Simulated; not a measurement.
# GeC (singlet): wave-function methods side by side at distance Ge1–C2 = 2.123 Å, 6-31G

The task here is to estimate one member of a computed series from the others.

Method: 6-31G, core rule «outside noble gas», up to 15 orbitals frozen; program: unnamed code, Gaussian basis.

The runs, in order: UHF; CCSD(T) on RHF; CCSD(T) on UHF; BCCD(T) on RHF; CISD; CCSDT(Q) on RHF; CCSDT(Q) on UHF; CCSDTQ on RHF; CASSCF and MRCISD+Q, 2 electrons in 2 orbitals; CASSCF and NEVPT2, 2 electrons in 2 orbitals; CASSCF and MRCISD+Q, 8 electrons in 8 orbitals; CASSCF and MRCISD+Q(relaxed), 8 electrons in 8 orbitals; CASSCF and NEVPT2, 8 electrons in 8 orbitals; Full CI.

26 further runs of the same task are left out: 2 for a known fault of the program, 15 that didn't finish, 9 set aside as unsound or not needed.

### The geometry

The geometry derives from a PBE0/def2-TZVP stationary point (not a proven minimum). One bond is set to the value named and the two fragments are kept rigid. No spin-orbit coupling is included. The filled d shell of Ge may be among the frozen orbitals whatever the setting's name suggests; the logs give the count.

2 atoms, charge 0, spin multiplicity 1.

Atoms are counted from 1 here; the program's logs count them from 0.

Bond lengths: Ge1–C2 2.123 Å.

The first run:

in.yaml reads:

```yaml
crystal:
  periodic: [false, false, false]
  atoms:
    - {symbol: Ge, position_ang: [0.000000, 0.000000, 0.000000]}
    - {symbol: C, position_ang: [0.000000, 0.000000, 2.123000]}
basis:
  gaussian: {orbitals: 6-31G}
magnetization: {spin_polarized: true, initial_magnetization: 0}
hamiltonian: {xc: hf}
output: {orbitals: {seedname: orbitals}}
```

On the command line:

```console
$ dft run in.yaml --threads 1 --pin off --events-out ev --progress --plain --max-ram 2393MiB
```

Steps of the session up to this table: UHF; CCSD(T) on RHF; CCSD(T) on UHF; BCCD(T) on RHF; CISD; CCSDT(Q) on RHF; CCSDT(Q) on UHF; CCSDTQ on RHF; CASSCF and MRCISD+Q, 2 electrons in 2 orbitals; CASSCF and NEVPT2, 2 electrons in 2 orbitals; CASSCF and MRCISD+Q, 8 electrons in 8 orbitals; CASSCF and MRCISD+Q(relaxed), 8 electrons in 8 orbitals; CASSCF and NEVPT2, 8 electrons in 8 orbitals; Full CI.

One of the session's tables, all rows but one given; the rest of the session is left out.

| method | from FCI (meV) |
| --- | --- |
| RHF | +4495.5 |
| RMP2 | +1002.7 |
| CISD | +680.8 |
| RCCSD | ? |
| RCCSD(T) | +137.2 |
| BCCD(T) | +141.1 |
| RCCSDT | +101.6 |
| RCCSDT(Q) | +50.8 |
| RCCSDTQ | +43.3 |
| FCI | 0 |

Q: Estimate the row for RCCSD from the others.

As computed: from FCI (meV): +316.0. In the column «from FCI (meV)» it lies between BCCD(T) (+141.1) and CISD (+680.8).

Left out of the table: CASSCF pair, NEVPT2 pair, MRCISD pair, MRCISD+Q pair, CASSCF valence, NEVPT2 valence, MRCISD valence, MRCISD+Q valence (the active space lost an orbital or holds another state than full CI finds).

Limits of these values: The report flags that the cluster equations may have other roots. Left out of the table: UHF, UMP2, UCCSD, UCCSD(T), UCCSDT, UCCSDT(Q), MRCISD+Q(relaxed) valence (another determinant or state than the rows shown). The program flags RCCSD(T), BCCD(T), RCCSDT(Q), RCCSDTQ as in doubt, so those rows may rest on another solution; read them beside their warnings. Warnings in the runs' records: passed over end, large orbital response.

Cost: 14 timed runs behind this (inputs of 2 atoms) took 2.2 s to 7.4 min of wall time each (median 13 s), on one thread of AMD EPYC 7R43. For example: BCCD(T)/6-31G, 12 s; CCSD(T)/6-31G (2 runs), 16 to 55 s each; CCSDT(Q)/6-31G (2 runs), 16 to 78 s each; CCSDTQ/6-31G, 5.2 min. The times give a sense of scale, and aren't a controlled comparison. The hosts were shared with other jobs. The program was a development build.
